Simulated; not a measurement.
# RaTe (hBN): a single-point run

Wanted: a converged single-point run for RaTe (hBN), and a check of what comes out. The structure is shown as the input types it.

Method: Kohn-Sham DFT, with the functional, basis and potentials that each input names (as first typed).

**1. The starting structure**

It takes space group P6_3/mmc (No. 194, hexagonal). The conventional cell has a = 5.868 Å, b = 5.868 Å, c = 17.994 Å, α = 90.00°, β = 90.00°, γ = 120.00°. Ra (site symmetry -6m2) is surrounded by 3 Te at 3.39 Å. Around Te (site symmetry -6m2) lie 3 Ra at 3.39 Å.

Structure file:

```xyz
4
Lattice="5.8680 0.0000 0.0000 -2.9340 5.0818 0.0000 0.0000 0.0000 17.9940" Properties=species:S:1:pos:R:3 pbc="T T T"
Ra    0.0000    3.3879    4.4985
Ra    2.9340    1.6939   13.4955
Te    0.0000    3.3879   13.4955
Te    2.9340    1.6939    4.4985
```

**2. Input and run**

The input, input.yaml:

```yaml
crystal:
  lattice:
    - [5.867957813377, 0.0, 0.0]
    - [-2.933978906689, 5.08180053472, 0.0]
    - [0.0, 0.0, 17.9940439875]
  atoms:
    - { symbol: Ra, position: [0.3333333333333, 0.6666666666667, 0.25] }
    - { symbol: Ra, position: [0.6666666666667, 0.3333333333333, 0.75] }
    - { symbol: Te, position: [0.3333333333333, 0.6666666666667, 0.75] }
    - { symbol: Te, position: [0.6666666666667, 0.3333333333333, 0.25] }
basis:
  ecutwfc: 600
  ecutrho_ratio: 5
kpoints:
  mp_grid: { grid: [6, 6, 2] }
hamiltonian:
  xc: pbe
  hubbard: { sites: [{ species: Ra, l: f, u_eff: 4.0 }] }
scf:
  occupations: { method: gaussian, width: 0.05 }
  max_iter: 80
output:
  forces: true
  stress: true
```

On the command line:

```sh
dft run input.yaml --threads 2 --pin off --max-ram 3072MiB --backend cpu --events-out ev --progress --plain --runs-dir out
```

**Question.** How will this run end, and is anything wrong with its input?

The program refused the input before any cycle. Its message: «inconsistent input (hamiltonian.hubbard.sites[].l, hamiltonian.hubbard.sites[].shell): the file of Ra doesn't list 5f, and it can't be added: PBE doesn't bind the shell 5f of the free atom, whose level lies at +0.88 eV ...»

The suspect setting: hamiltonian.hubbard.sites is [{species: Ra, l: f, u_eff: 4.0}]. There is no such shell to put a U on.

The cure: delete hamiltonian.hubbard.sites.

The run behind this (4 atoms in its input) lasted 0.13 s of wall time on 2 threads of Arm Neoverse V2, with a peak memory of 0.089 GiB. The host was shared, and the program was a development build.
